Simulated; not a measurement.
# Ca3Ti: a trial structure relaxed, part 3 of 3

Aim: relax Ca3Ti from this start, Cu3Au (L1_2) type (Pm-3m, No. 221), and see where it ends.

DFT r2SCAN, scalar-relativistic, plane waves, PAW.

## 4. Relaxing cell and atoms

The input, input.yaml:

```yaml
crystal:
  lattice:
    - [5.1324753665, 0.0, 0.0]
    - [0.0, 5.1324753665, 0.0]
    - [0.0, 0.0, 5.1324753665]
  atoms:
    - { symbol: Ca, position: [0.0, 0.5, 0.5] }
    - { symbol: Ca, position: [0.5, 0.0, 0.5] }
    - { symbol: Ca, position: [0.5, 0.5, 0.0] }
    - { symbol: Ti, position: [0.0, 0.0, 0.0] }
basis:
  ecutwfc: 500
kpoints:
  mp_grid: { grid: [10, 10, 10] }
hamiltonian:
  xc: r2scan
scf:
  occupations: { method: gaussian, width: 0.1 }
output:
  forces: true
  stress: true
  eigenvalues: true
relax:
  adjacent_minimum: "off"
  f_tol: 0.01
  max_steps: 80
  cell: { stress_tol: 0.05 }
```

The run is started by

```console
> dft run input.yaml --threads 1 --pin off --max-ram 2560MiB --backend cpu --events-out ev --progress --plain --runs-dir out
```

What it wrote (excerpt; [...] marks lines left out):

```text
Warning: RAYON_NUM_THREADS=1 ignored (pool sized by the plan → 1); use --threads N
[...]
Pseudopotentials: kind: paw
Pseudopotential: Ca, paw, valence charge 10, recommended cutoff 500 eV (meta_gga), Ca.paw
Pseudopotential: Ti, paw, valence charge 12, recommended cutoff 500 eV (meta_gga), Ti.paw
Functional definition: r2SCAN
[...]
Crystal: 4 atoms, lattice volume = 135.201 Å³
[...]
  cell:  # Å, volume = 136.5643 Å³
    - [5.149666266970809, 1.0909841436271704e-33, 1.2839532962581572e-34]
    - [6.382150662064473e-35, 5.149666266970809, 0.0]
    - [1.2839532962581572e-34, 0.0, 5.149666266970809]
  atoms:
    - { symbol: Ca, position: [-6.058625063589417e-36, 0.5, 0.5] }
    - { symbol: Ca, position: [0.5, 1.1237772295484958e-36, 0.5] }
    - { symbol: Ca, position: [0.5, 0.5, -3.908790363693916e-37] }
    - { symbol: Ti, position: [-5.863185544264626e-37, -4.885987956963724e-38, 3.908790363637039e-37] }
```

Wall time 3.6 min (1 thread of AMD EPYC (Zen 3), shared host); peak memory 0.8 GiB.

Step by step:

```
step  energy from step 1 (eV/cell)  largest force component (eV/Å)  pressure (GPa)  volume (Å³)
   1                        0.0000                          0.0000            0.25       135.20
   2                       -0.0008                          0.0000            0.08       136.14
   3                       -0.0008                          0.0000            0.00       136.56
   4                       -0.0011                          0.0000            0.00       136.56
```

Step 1 is the start. Step 4 repeats the geometry before it on a plane-wave basis chosen anew for that cell, so its energy need not be comparable with the rows above.

|  | before | after | change |
| --- | --- | --- | --- |
| a (Å) | 5.132 | 5.150 | +0.3 % |
| b (Å) | 5.132 | 5.150 | +0.3 % |
| c (Å) | 5.132 | 5.150 | +0.3 % |
| volume (Å³/atom) | 33.80 | 34.14 | +1.0 % |
| shortest distance (Å) | 3.629 | 3.641 | +0.3 % |
| space group (0.01 Å) | Pm-3m | Pm-3m | same |

The run keeps the 48 symmetry operations of the start, so it could not have lowered the symmetry.

## 5. Results

This closing draws on all 3 parts. Changes of volume or cell count from the first structure of part 1.

Formation energies count from the elements, computed with the same settings in runs not shown here.

| quantity | value |
| --- | --- |
| cell | a = 5.150 Å, b = 5.150 Å, c = 5.150 Å, α = 90.00°, β = 90.00°, γ = 90.00° |
| space group | Pm-3m (No. 221) |
| volume | 34.14 Å³/atom |
| gap on the mesh | none (metal) |
| formation energy from the elements | +0.600 eV/atom |

In words: The space group stayed Pm-3m, and from the first guess the volume went from 24.23 to 34.14 Å³/atom. The formation energy of +0.60 eV/atom is positive, so the elements lie lower than this structure; another structure of the compound can lie lower.
